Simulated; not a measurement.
# CaY: candidate structures

3 trial structures of CaY are relaxed, then compared.


Method: DFT PBE, scalar-relativistic, plane waves, PAW.

1 further run of the same task is left out (it didn't finish).

## (1) The structure to begin with

The structure is tetragonal, space group P4/mmm (No. 123). Conventional cell: a = 3.825 Å, b = 3.825 Å, c = 5.013 Å, α = 90.00°, β = 90.00°, γ = 90.00°. Ca (site symmetry 4/mmm) has 8 Y at 3.69 Å and 4 Ca at 3.82 Å as nearest neighbours. Around Y (site symmetry 4/mmm) lie 8 Ca at 3.69 Å and 4 Y at 3.82 Å.

Coordinates:

```
CELL_PARAMETERS angstrom
3.82487 0.00000 0.00000
0.00000 3.82487 0.00000
0.00000 0.00000 5.01332
ATOMIC_POSITIONS crystal
Ca 0.50000 0.50000 0.50000
Y 0.00000 0.00000 0.00000
```

This is candidate A: CuAu (L1_0) type (P4/mmm, No. 123).

## (2) Probe: one point at the start (candidate A)

input.yaml reads:

```yaml
crystal:
  lattice:
    - [3.8248743782, 0.0, 0.0]
    - [0.0, 3.8248743782, 0.0]
    - [0.0, 0.0, 5.0133174885]
  atoms:
    - { symbol: Ca, position: [0.5, 0.5, 0.5] }
    - { symbol: "Y", position: [0.0, 0.0, 0.0] }
basis:
  ecutwfc: 420
kpoints:
  mp_grid: { grid: [6, 6, 4] }
hamiltonian:
  xc: pbe
scf:
  occupations: { method: gaussian, width: 0.1 }
  lower_state_search: "off"
output:
  forces: true
  stress: true
  eigenvalues: true
```

Started as:

```sh
$ dft run input.yaml --threads 1 --pin off --max-ram 2560MiB --backend cpu --events-out ev --progress --plain --runs-dir out
```

Output, shortened:

```text
Warning: RAYON_NUM_THREADS=1 ignored (pool sized by the plan → 1); use --threads N
[...]
Pseudopotentials: kind: paw
Pseudopotential: Ca, paw, valence charge 10, recommended cutoff 420 eV (normal), Ca.paw
Pseudopotential: Y, paw, valence charge 11, recommended cutoff 420 eV (normal), Y.paw
Functional definition: PBE
[...]
Crystal: 2 atoms, lattice volume = 73.343 Å³
Basis set: ecut = 420 eV, 1433 PW (Γ), exchange–correlation on 54×54×72 points (8 copies of the dense FFT grid, shifted against one another)
Bands: 15, of which v1, the nominal top of the filled ones, is band 11 counted from 1 (10 counted from 0)
Symmetry: 16 space group operations
Space group: P4/mmm (ITA 123), of the structure as read, at distance tolerance 4.2e-5 Å
[...]
SCF converged after 6 iterations
Free energy (F): -5665.175457 eV
[...]
E sigma→0 (E₀):  -5665.164442 eV
Entropy (-TS):   -0.022029 eV (-11.015 meV/atom)
Fermi energy:    7.052271 eV
[...]
--- Forces (eV/Å), atoms counted from 1 ---
  atom   1  Ca     0.00000000    -0.00000000     0.00000000
  atom   2  Y      0.00000000     0.00000000     0.00000000
[...]
--- Stress (GPa, compression-positive) ---
       -0.293397       0.000000       0.000000
        0.000000      -0.293397       0.000000
        0.000000       0.000000      -0.166103
  P = ⅓ Tr σ = -0.2510 GPa (-2.510 kbar)
--- Band table (eV; the first three rows and the last of 30) ---
  k-point 0: bands = ["-36.1918", "-34.2066", "-16.2223", "-16.0638", "-16.0638", "-15.2050", "-15.1742", "-15.1742", "2.6885", "6.0572", "6.6781", "8.9775", "8.9775", "9.1242", "9.7158"]
[...]
```

Wall time 1.8 s (1 thread of Arm Neoverse V1, shared host); peak memory 0.32 GiB.

From the probe: pressure -0.3 GPa, largest force 0.00 eV/Å, gap on this mesh none (metal). The gap decides the next run's mesh: 14×14×12 points.

[end of part 1 of 4]
